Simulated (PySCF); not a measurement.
# RPA@PBE/pc-0 (max memory mb 1860) run of BF3 (boron trifluoride)

Aim: the vertical singlet–triplet gap of BF3 (boron trifluoride) at RPA@PBE/pc-0 (max memory mb 1860), from 2 runs. Input form: a Python script.

The calculation is run with PySCF 2.14.0.

### Step 1. Starting point

BF3 has 4 atoms, charge 0, and is taken as a singlet. As SMILES, `FB(F)F`. The coordinates come from a PBE0-D4/def2-TZVP relaxation.

Bond lengths: F1–B2 1.311 Å, B2–F3 1.311 Å, B2–F4 1.311 Å. Angles: F1–B2–F3 120.0°, F1–B2–F4 120.0°, F3–B2–F4 120.0°.

### Step 2. A single-point energy at RPA@PBE/pc-0 (max memory mb 1860)

Input file run.py:

```python
from pyscf import gto, dft
from pyscf.gw.rpa import RPA

mol = gto.Mole()
mol.atom = [
    ('F', (0.543870, 0.210740, 1.174280)),
    ('B', (0.000020, -0.000000, 0.000010)),
    ('F', (-0.265170, -1.223510, -0.389620)),
    ('F', (-0.278730, 1.012770, -0.784660)),
]
mol.max_memory = 1860
mol.verbose = 3
mol.basis = 'pc-0'
mol.spin = 0
mol.build()

mf = dft.RKS(mol)
mf.xc = 'pbe'
mf.conv_tol = 1e-10
mf.grids.level = 4
mf.kernel()
if not mf.converged:
    mf = mf.newton().run(mf.mo_coeff, mf.mo_occ)

rpa = RPA(mf, frozen=4)
rpa.kernel()
e_exx = mf.to_hf().energy_tot(mf.make_rdm1())
e_final = e_exx + rpa.e_corr
print(f'total energy: {e_final:.8f} hartree')
```

The run is started by

```console
$ OMP_NUM_THREADS=1 python run.py
```

What it wrote:

```text
converged SCF energy = -323.222280138927

WARN: Even tempered Gaussians are generated as DF auxbasis for  B F

E(RPA) = -322.637437148746  E_corr = -0.50101720632489  E_hf = -322.136419942421
total energy: -322.62375808 hartree
```

Wall time 3.3 s (1 thread of Arm Neoverse V1, shared host); peak memory 0.23 GiB.

### Step 3. The triplet

Input file job.py:

```python
from pyscf import gto, dft
from pyscf.gw.urpa import URPA

mol = gto.M(
    atom='''
F      1.027765     0.398241     2.219068
B      0.000038     0.000000     0.000019
F     -0.501099    -2.312099    -0.736275
F     -0.526723     1.913858    -1.482793
''',
    spin=2,
    basis='pc-0',
    max_memory=1860,
    verbose=3,
    charge=0,
    unit='bohr',
)

mf = dft.UKS(mol)
mf.xc = 'pbe'
mf.grids.level = 4
mf.conv_tol = 1e-10
mf.kernel()
if not mf.converged:
    mf = mf.newton().run(mf.mo_coeff, mf.mo_occ)

rpa = URPA(mf, frozen=4)
rpa.kernel()
e_exx = mf.to_hf().energy_tot(mf.make_rdm1())
energy = e_exx + rpa.e_corr
print('Final energy', energy)
```

The run is started by

```console
$ OMP_NUM_THREADS=1 python job.py
```

What it wrote:

```text
WARN: HOMO -0.0412733936017737 >= LUMO -0.473536896907519

WARN: HOMO -0.0360314541517255 >= LUMO -0.348452002712194

WARN: HOMO -0.0326741783989277 >= LUMO -0.384549574011654

WARN: HOMO -0.0332792873988588 >= LUMO -0.382954848834162

WARN: HOMO -0.0332520150902518 >= LUMO -0.382911489563095

WARN: HOMO -0.0331245119213044 >= LUMO -0.382709556929942

WARN: HOMO -0.0331829093595069 >= LUMO -0.382735233120158

WARN: HOMO -0.0331744074242692 >= LUMO -0.382730085791032

WARN: HOMO -0.0331714766386995 >= LUMO -0.382728333870269

WARN: HOMO -0.03317154484089 >= LUMO -0.382728418928703

WARN: HOMO -0.0331715227505143 >= LUMO -0.382728406924244

converged SCF energy = -322.881327196498  <S^2> = 2.0018409  2S+1 = 3.001227

WARN: Even tempered Gaussians are generated as DF auxbasis for  B F

E(URPA) = -322.279672932684  E_corr = -0.583955231930056  E_hf = -321.695717700754
Final energy -322.26849165453103
```

It took 8.7 s on 1 thread of Arm Neoverse V1, shared host; peak memory 0.24 GiB.

### Step 4. What came out

At RPA@PBE/pc-0 (max memory mb 1860), 4 core orbitals frozen:

| quantity | value |
| --- | --- |
| singlet: total energy | -322.62376 Eh |
| singlet: dipole moment (PBE Kohn–Sham density) | 0.00 D |
| singlet: HOMO energy (PBE Kohn–Sham orbitals) | -9.77 eV |
| singlet: LUMO energy (PBE Kohn–Sham orbitals) | -0.56 eV |
| singlet: HOMO–LUMO gap (PBE Kohn–Sham orbitals) | 9.22 eV |
| singlet: RPA correlation energy (valence) | -501.0 mEh |
| triplet: total energy | -322.26849 Eh |
| triplet: dipole moment (PBE Kohn–Sham density) | 0.00 D |
| triplet: HOMO energy (PBE Kohn–Sham orbitals) (highest over α and β) | -0.90 eV |
| triplet: RPA correlation energy (valence) | -584.0 mEh |
| triplet: ⟨S²⟩ | 2.002 |
| vertical energy of the triplet above the singlet | 9.667 eV |

**Reading.** At this shape the triplet lies 9.67 eV (933 kJ/mol) above the singlet. Mulliken charges (singlet) of the mean-field density run from -0.18 on F1 to +0.53 on B2; they depend strongly on the basis. Mulliken charges (triplet) of the mean-field density run from -0.03 on F1 to +0.10 on B2.
